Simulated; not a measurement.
# CaH4 (tetrahydride): the structure under pressure

Program: an electronic-structure code. Level of theory: DFT r2SCAN, scalar-relativistic, plane waves, PAW. These are calculated values, not measurements.

### 1 The structure to begin with

Symmetry: I4/mmm, No. 139, tetragonal system. The conventional cell has a = 3.200 Å, b = 3.200 Å, c = 6.100 Å, α = 90.00°, β = 90.00°, γ = 90.00°. Around Ca (site symmetry 4/mmm) lie 16 H at 2.21 to 2.29 Å. H (site symmetry -4m2) has 8 H at 1.98 to 2.26 Å and 4 Ca at 2.21 Å as nearest neighbours. Around H (site symmetry 4mm) lie 1 H at 0.73 Å.

Coordinates:

```xyz
5
Lattice="-1.6000 1.6000 3.0500 1.6000 -1.6000 3.0500 1.6000 1.6000 -3.0500" Properties=species:S:1:pos:R:3 pbc="T T T"
Ca    0.0000    0.0000    0.0000
H     0.0000    1.6000    1.5250
H     1.6000    0.0000    1.5250
H     0.0000    0.0000    2.6840
H     0.0000    0.0000    3.4160
```

### 2 Cell and atoms relaxed at 25 GPa

File input.yaml:

```yaml
crystal:
  lattice:
    - [-1.6, 1.6, 3.05]
    - [1.6, -1.6, 3.05]
    - [1.6, 1.6, -3.05]
  atoms:
    - { symbol: Ca, position: [0.0, 0.0, 0.0] }
    - { symbol: H, position: [0.75, 0.25, 0.5] }
    - { symbol: H, position: [0.25, 0.75, 0.5] }
    - { symbol: H, position: [0.44, 0.44, 0.0] }
    - { symbol: H, position: [0.56, 0.56, 0.0] }
scf:
  occupations: { method: gaussian, width: 0.03 }
output:
  forces: true
  stress: true
  eigenvalues: true
  write_density: true
  write_potential: true
  elf: true
  volumetric_format: npy
hamiltonian:
  xc: r2scan
basis:
  ecutwfc: 600
kpoints:
  mp_grid: { grid: [10, 10, 10] }
relax:
  f_tol: 0.002
  max_steps: 60
  cell: { stress_tol: 0.03, p_target: 25 }
```

Launch:

```console
dft run input.yaml --threads 1 --pin off --max-ram 2867MiB --backend cpu --events-out ev --progress --plain --runs-dir out
```

Q: Estimate wall time and peak memory on 1 thread of Intel Xeon at 2.30GHz, shared host.

About 35 s, with a peak of 0.57 GiB.
